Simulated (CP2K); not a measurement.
# GeCNClF (SMILES N#[C][Ge]([F])[Cl]): UPBE/DZVP-MOLOPT-SR-GTH (core potential)

Aim: the vertical ionisation energy of GeCNClF at UPBE/DZVP-MOLOPT-SR-GTH (core potential), from 2 runs. 

Program for the calculation: CP2K 2026.2.

1 further run of the same task is left out (set aside as unsound or not needed).

**1. The structure to begin with**

GeCNClF: 5 atoms, total charge 0, spin state doublet. As SMILES, `N#[C][Ge]([F])[Cl]`. The shape is that of a PBE0-D4/def2-TZVP optimisation.

Bond lengths: N1–C2 1.153 Å, C2–Ge3 1.929 Å, Ge3–F4 1.725 Å, Ge3–Cl5 2.128 Å. Angles: N1–C2–Ge3 173.2°, C2–Ge3–F4 104.9°, C2–Ge3–Cl5 108.6°, F4–Ge3–Cl5 108.1°.

**2. A single-point energy at UPBE/DZVP-MOLOPT-SR-GTH (core potential)**

job.inp

```
&GLOBAL
 PROJECT_NAME job
 RUN_TYPE ENERGY
 PRINT_LEVEL MEDIUM
&END GLOBAL
&FORCE_EVAL
 METHOD QS
 &DFT
  BASIS_SET_FILE_NAME BASIS_MOLOPT
  POTENTIAL_FILE_NAME GTH_POTENTIALS
  CHARGE 0
  MULTIPLICITY 2
  SPIN_POLARIZED T
  &QS
   METHOD GPW
   EPS_DEFAULT 1.0E-10
  &END QS
  &MGRID
   CUTOFF 400
   REL_CUTOFF 50
   NGRIDS 4
  &END MGRID
  &POISSON
   PERIODIC NONE
   POISSON_SOLVER MULTIPOLE
  &END POISSON
  &SCF
   SCF_GUESS ATOMIC
   EPS_SCF 1.0E-06
   MAX_SCF 50
   &OT ON
    MINIMIZER CG
    PRECONDITIONER FULL_SINGLE_INVERSE
   &END OT
   &OUTER_SCF
    EPS_SCF 1.0E-06
    MAX_SCF 10
   &END OUTER_SCF
  &END SCF
  &XC
   &XC_FUNCTIONAL PBE
   &END XC_FUNCTIONAL
  &END XC
  &PRINT
   &MOMENTS
    PERIODIC F
    REFERENCE COM
    MAX_MOMENT 1
   &END MOMENTS
   &MO_CUBES
    NLUMO 3
    NHOMO -1
    WRITE_CUBE F
   &END MO_CUBES
   &HIRSHFELD OFF
   &END HIRSHFELD
  &END PRINT
 &END DFT
 &SUBSYS
  &CELL
   ABC [angstrom] 9.9 10.6 9.5
   PERIODIC NONE
  &END CELL
  &COORD
   N      6.395950     3.518500     5.985200
   C      5.873850     4.096400     5.135500
   Ge     5.162950     4.978600     3.574800
   F      3.504050     4.508400     3.514800
   Cl     5.243650     7.081500     3.889200
  &END COORD
  &KIND N
   BASIS_SET DZVP-MOLOPT-SR-GTH-q5
   POTENTIAL GTH-PBE-q5
  &END KIND
  &KIND C
   BASIS_SET DZVP-MOLOPT-SR-GTH-q4
   POTENTIAL GTH-PBE-q4
  &END KIND
  &KIND Ge
   BASIS_SET DZVP-MOLOPT-SR-GTH-q4
   POTENTIAL GTH-PBE-q4
  &END KIND
  &KIND F
   BASIS_SET DZVP-MOLOPT-SR-GTH-q7
   POTENTIAL GTH-PBE-q7
  &END KIND
  &KIND Cl
   BASIS_SET DZVP-MOLOPT-SR-GTH-q7
   POTENTIAL GTH-PBE-q7
  &END KIND
 &END SUBSYS
&END FORCE_EVAL
```

The run is started by

```
$ OMP_NUM_THREADS=1 cp2k.psmp job.inp > job.out
```

Standard output:

```text
CP2K| version string:                                       CP2K version 2026.2
[...]
 GLOBAL| Method name                                                        CP2K
[...]
 GLOBAL| Run type                                                         ENERGY
[...]
 DFT| Spin unrestricted (spin-polarized) Kohn-Sham calculation               UKS
 DFT| Multiplicity                                                             2
[...]
 DFT| Charge                                                                   0
[...]
 FUNCTIONAL| PBE:
 QS| Method:                                                                 GPW
[...]
 QS| Density cutoff [a.u.]:                                                200.0
[...]
 QS| Relative density cutoff [a.u.]:                                        25.0
[...]
                             - Atoms:                                          5
[...]
                             - Spherical basis functions:                     65
[...]
 Number of electrons:                                                         14
[...]
     1 OT CG       0.80E-01    1.7     0.09301655       -56.6014594387 -5.66E+01
[...]
    48 OT CG       0.44E+00    1.8     0.00000095       -58.7430352876 -6.59E-10
  *** SCF run converged in    48 steps ***
[...]
  Overlap energy of the core charge distribution:               0.00000774375385
  Self energy of the core charge distribution:               -144.57019148694690
  Core Hamiltonian energy:                                     39.06792189061802
  Hartree energy:                                              59.64524926587714
  Exchange-correlation energy:                                -12.88602270092369
  Total energy:                                               -58.74303528762157
[...]
                     Mulliken Population Analysis
 #  Atom  Element  Kind  Atomic population (alpha,beta) Net charge  Spin moment
       1     N        1         2.736015     2.683402    -0.419417     0.052614
       2     C        2         1.952097     1.868305     0.179598     0.083791
       3     Ge       3         1.921697     1.274418     0.803884     0.647279
       4     F        4         3.727253     3.660190    -0.387443     0.067063
       5     Cl       5         3.662938     3.513685    -0.176623     0.149253
 # Total charge and spin       14.000000    13.000000     0.000000     1.000000
[...]
  Dipole moment [Debye]
    X=  0.4904635E+00 Y=  0.9964172E+00 Z= -0.2439274E+01  Total=      2.6801972
[...]
 HOMO - LUMO gap [eV] :    3.081400
 ENERGY| Total FORCE_EVAL ( QS ) energy [hartree]            -58.743035287621566
[...]
```

Wall time 2.2 min (1 thread of Arm Neoverse V1, shared host); peak memory 0.97 GiB.

**3. The singlet cation, same level**

mol.inp

```
&GLOBAL
  PROJECT mol
  RUN_TYPE ENERGY
  PRINT_LEVEL MEDIUM
&END GLOBAL
&FORCE_EVAL
  METHOD Quickstep
  &DFT
    BASIS_SET_FILE_NAME BASIS_MOLOPT
    POTENTIAL_FILE_NAME GTH_POTENTIALS
    CHARGE 1
    &QS
      METHOD GPW
      EPS_DEFAULT 1.0E-10
    &END QS
    &MGRID
      CUTOFF 400
      REL_CUTOFF 50
      NGRIDS 4
    &END MGRID
    &POISSON
      PERIODIC NONE
      POISSON_SOLVER MULTIPOLE
    &END POISSON
    ! self-consistent field
    &SCF
      SCF_GUESS ATOMIC
      EPS_SCF 1.0E-06
      MAX_SCF 150
      ADDED_MOS 3
      &DIAGONALIZATION
        ALGORITHM STANDARD
      &END DIAGONALIZATION
      &MIXING
        METHOD PULAY_MIXING
        ALPHA 0.3
        NBUFFER 8
      &END MIXING
    &END SCF
    ! functional
    &XC
      &XC_FUNCTIONAL PBE
      &END XC_FUNCTIONAL
    &END XC
    &PRINT
      &MOMENTS
        PERIODIC F
        REFERENCE COM
        MAX_MOMENT 1
      &END MOMENTS
      &MO ON
        ENERGIES T
        OCCUPATION_NUMBERS T
        NDIGITS 6
        &EACH
          QS_SCF 0
        &END EACH
        ADD_LAST NUMERIC
      &END MO
      &HIRSHFELD OFF
      &END HIRSHFELD
    &END PRINT
  &END DFT
  ! atoms, cell and kinds
  &SUBSYS
    &CELL
      ABC 9.9 10.6 9.5
      PERIODIC NONE
    &END CELL
    &COORD
      N      6.395950     3.518500     5.985200
      C      5.873850     4.096400     5.135500
      Ge     5.162950     4.978600     3.574800
      F      3.504050     4.508400     3.514800
      Cl     5.243650     7.081500     3.889200
    &END COORD
    &KIND N
      BASIS_SET DZVP-MOLOPT-SR-GTH-q5
      POTENTIAL GTH-PBE-q5
    &END KIND
    &KIND C
      BASIS_SET DZVP-MOLOPT-SR-GTH-q4
      POTENTIAL GTH-PBE-q4
    &END KIND
    &KIND Ge
      BASIS_SET DZVP-MOLOPT-SR-GTH-q4
      POTENTIAL GTH-PBE-q4
    &END KIND
    &KIND F
      BASIS_SET DZVP-MOLOPT-SR-GTH-q7
      POTENTIAL GTH-PBE-q7
    &END KIND
    &KIND Cl
      BASIS_SET DZVP-MOLOPT-SR-GTH-q7
      POTENTIAL GTH-PBE-q7
    &END KIND
  &END SUBSYS
&END FORCE_EVAL
```

The run is started by

```
$ OMP_NUM_THREADS=1 cp2k.psmp -i mol.inp > mol.out 2>&1
```

Standard output:

```text
CP2K| version string:                                       CP2K version 2026.2
[...]
 GLOBAL| Method name                                                        CP2K
[...]
 GLOBAL| Run type                                                         ENERGY
[...]
 DFT| Spin restricted Kohn-Sham (RKS) calculation                            RKS
 DFT| Multiplicity                                                             1
[...]
 DFT| Charge                                                                   1
[...]
 FUNCTIONAL| PBE:
 QS| Method:                                                                 GPW
[...]
 QS| Density cutoff [a.u.]:                                                200.0
[...]
 QS| Relative density cutoff [a.u.]:                                        25.0
[...]
                             - Atoms:                                          5
[...]
                             - Spherical basis functions:                     65
[...]
 Number of electrons:                                                         26
[...]
     1 NoMix/Diag. 0.30E+00    1.1     1.10730216       -57.7718636841 -5.78E+01
[...]
    20 Pulay/Diag. 0.30E+00    1.2     0.00000080       -58.3708205654 -3.30E-06
  *** SCF run converged in    20 steps ***
[...]
  Overlap energy of the core charge distribution:               0.00000774375385
  Self energy of the core charge distribution:               -144.57019148694690
  Core Hamiltonian energy:                                     38.50821149848160
  Hartree energy:                                              60.19868483426060
  Exchange-correlation energy:                                -12.50753315493723
  Total energy:                                               -58.37082056538808
[...]
                     Mulliken Population Analysis
 #  Atom  Element  Kind  Atomic population                           Net charge
       1     N        1          5.185957                             -0.185957
       2     C        2          3.803264                              0.196736
       3     Ge       3          2.872272                              1.127728
       4     F        4          7.256317                             -0.256317
       5     Cl       5          6.882190                              0.117810
 # Total charge                             26.000000                  1.000000
[...]
  Dipole moment [Debye]
    X=  0.1577851E+01 Y=  0.6503567E+00 Z= -0.2257392E+01  Total=      2.8299108
 ENERGY| Total FORCE_EVAL ( QS ) energy [hartree]            -58.370820565388080
[...]
```

Run time: 24 s. Hardware: 1 thread of Arm Neoverse V1, shared host; peak memory 1.3 GiB.

**4. Results**

At UPBE/DZVP-MOLOPT-SR-GTH (core potential):

```
                                           quantity         value
                      doublet GeCNClF: total energy  -58.74304 Eh
                     doublet GeCNClF: dipole moment        2.68 D
doublet GeCNClF: HOMO energy (highest over α and β)      -6.97 eV
 doublet GeCNClF: LUMO energy (lowest over α and β)      -5.50 eV
                              doublet GeCNClF: ⟨S²⟩         0.752
                       singlet cation: total energy  -58.37082 Eh
                        singlet cation: HOMO energy     -14.70 eV
                        singlet cation: LUMO energy     -13.15 eV
                      singlet cation: HOMO–LUMO gap       1.55 eV
 vertical ionisation energy (to the singlet cation)     10.128 eV
```

In words: The vertical ionisation energy comes to 10.13 eV (977 kJ/mol). Only the singlet of the ionised species was computed; a triplet could lie lower.
